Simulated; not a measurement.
# CH₅B₂N: reading failed and doubtful runs

3 inputs were typed for CH₅B₂N. Each is run as it stands; the log then has to tell whether the result can be used.

The runs use an electronic-structure code, Gaussian basis; the settings change from run to run.

1 further run of the same task is left out (it didn't finish).

### 1 The relaxed structure

The structure was relaxed beforehand with PBE0-D4 in a triple-zeta def2 set.

SMILES `BC=NB`, 9 atoms, charge 0, spin multiplicity 1.

Atoms are counted from 1 here; the program's logs count them from 0.

Bond lengths: B1–C2 1.561 Å, B1–H5 1.195 Å, B1–H6 1.192 Å, C2–N3 1.258 Å, C2–H7 1.098 Å, N3–B4 1.342 Å, B4–H8 1.197 Å, B4–H9 1.197 Å. Angles: C2–B1–H5 120.2°, C2–B1–H6 118.6°, H5–B1–H6 121.2°, B1–C2–N3 121.4°, B1–C2–H7 121.3°, N3–C2–H7 117.3°, C2–N3–B4 178.6°, N3–B4–H8 118.6°, N3–B4–H9 118.6°, H8–B4–H9 122.8°.

### 2 Input 1

in.yaml reads:

```yaml
crystal:
  periodic: [true, true, true]
  atoms:
    - {symbol: B, position_ang: [0.775211, 1.325837, -0.905027]}
    - {symbol: C, position_ang: [-0.183316, 0.095422, -0.846153]}
    - {symbol: N, position_ang: [-0.355022, -0.552482, 0.218926]}
    - {symbol: B, position_ang: [-0.515803, -1.223309, 1.370147]}
    - {symbol: H, position_ang: [0.932480, 1.916178, -1.931481]}
    - {symbol: H, position_ang: [1.341331, 1.656991, 0.090719]}
    - {symbol: H, position_ang: [-0.733352, -0.241557, -1.734098]}
    - {symbol: H, position_ang: [0.213972, -2.143313, 1.603737]}
    - {symbol: H, position_ang: [-1.387000, -0.879868, 2.116230]}
basis:
  gaussian: {orbitals: "6-31G*", final_grid: {core_spheres: 5, valence_spheres: 4, degree: 11}}
hamiltonian: {xc: {name: r2SCAN50}, dispersion: d3bjatm}
output: {forces: true}
```

On the command line:

```console
dft run in.yaml --threads 2 --pin off --events-out ev --progress --plain --max-ram 4352MiB
```

The log of the run:

```text
Error: YAML parse error: error: line 2 column 3: crystal: missing field `lattice` (a structure is typed as `lattice` and `atoms`, a molecule's as `atoms` in Å alone, or read from a run's directory, `checkpoint`)
 --> <input>:2:3
  |
1 | crystal:
2 |   periodic: [true, true, true]
  |   ^ crystal: missing field `lattice` (a structure is typed as `lattice` and `atoms`, a molecule's as `atoms` in Å alone, or read from a run's directory, `checkpoint`)
3 |   atoms:
4 |     - {symbol: B, position_ang: [0.775211, 1.325837, -0.905027]}
  |
```

Run time: 0.05 s. Hardware: 2 threads of Arm Neoverse V1, shared host.

Diagnosis: Refused before any calculation. The molecule is marked periodic without a cell. Cure: set periodic to false, or give a lattice.

### 3 Input 2

in.yaml reads:

```yaml
crystal:
  periodic: [false, false, false]
  atoms:
    - {symbol: B, position_ang: [0.775211, 1.325837, -0.905027]}
    - {symbol: C, position_ang: [-0.183316, 0.095422, -0.846153]}
    - {symbol: N, position_ang: [-0.355022, -0.552482, 0.218926]}
    - {symbol: B, position_ang: [-0.515803, -1.223309, 1.370147]}
    - {symbol: H, position_ang: [0.932480, 1.916178, -1.931481]}
    - {symbol: H, position_ang: [1.341331, 1.656991, 0.090719]}
    - {symbol: H, position_ang: [-0.733352, -0.241557, -1.734098]}
    - {symbol: H, position_ang: [0.213972, -2.143313, 1.603737]}
    - {symbol: H, position_ang: [-1.387000, -0.879868, 2.116230]}
basis:
  gaussian: {orbitals: def2-mTZVPP}
total_charge: 1
magnetization: {spin_polarized: true, initial_magnetization: 2}
hamiltonian: {xc: {name: B97M-V}}
output: {forces: true}
```

Launched as before.

The log of the run:

```text
Error: a molecule whose nuclei and cores have a total charge of 28 cannot have a net charge of 1 together with 2 unpaired electrons
```

Wall time 0.05 s (2 threads of Arm Neoverse V1, shared host).

What is wrong: The program refused the input. The number of unpaired electrons doesn't fit the electron count. Fix: make charge and initial_magnetization agree: an even electron count takes an even number of unpaired electrons.

### 4 Input 3

in.yaml reads:

```yaml
crystal:
  periodic: [false, false, false]
  atoms:
    - {symbol: B, position_ang: [0.589768, 1.246485, -1.015945]}
    - {symbol: C, position_ang: [-0.308332, 0.153591, -0.836725]}
    - {symbol: N, position_ang: [-0.218901, -0.617956, 0.268971]}
    - {symbol: B, position_ang: [-0.741075, -1.539988, 1.326242]}
    - {symbol: H, position_ang: [0.939450, 1.880452, -1.679767]}
    - {symbol: H, position_ang: [1.415060, 1.921290, -0.034886]}
    - {symbol: H, position_ang: [-0.767280, -0.269270, -1.638202]}
    - {symbol: D, position_ang: [0.279802, -2.224078, 1.530474]}
    - {symbol: H, position_ang: [-1.385137, -0.711697, 2.114040]}
basis:
  gaussian: {orbitals: 6-31G}
magnetization: {spin_polarized: true, initial_magnetization: 0}
hamiltonian: {xc: {name: wB97}}
accuracy: high
output: {forces: true}
```

The command is unchanged.

The log of the run:

```text
Error: YAML parse error: error: line 11 column 16: `D` is not an element symbol (H … Og, case-exact)
  --> <input>:11:16
   |
 9 |     - {symbol: H, position_ang: [1.415060, 1.921290, -0.034886]}
10 |     - {symbol: H, position_ang: [-0.767280, -0.269270, -1.638202]}
11 |     - {symbol: D, position_ang: [0.279802, -2.224078, 1.530474]}
   |                ^ `D` is not an element symbol (H … Og, case-exact)
12 |     - {symbol: H, position_ang: [-1.385137, -0.711697, 2.114040]}
13 | basis:
   |
```

Wall time 0.05 s (2 threads of Arm Neoverse V1, shared host).

Diagnosis: Refused before any calculation. An element symbol is wrong. Its coordinates are also moved off the relaxed structure. Fix: correct the symbol.

### 5 Summary

| input | level | ended | cause | time |
| --- | --- | --- | --- | --- |
| 1 | r2SCAN50/6-31G* | refused | the molecule is marked periodic without a cell | 0.05 s |
| 2 | B97M-V/def2-mTZVPP | refused | the number of unpaired electrons doesn't fit the electron count | 0.05 s |
| 3 | wB97/6-31G | refused | an element symbol is wrong | 0.05 s |

**Reading.** 3 refused. A refusal costs next to no computing time.
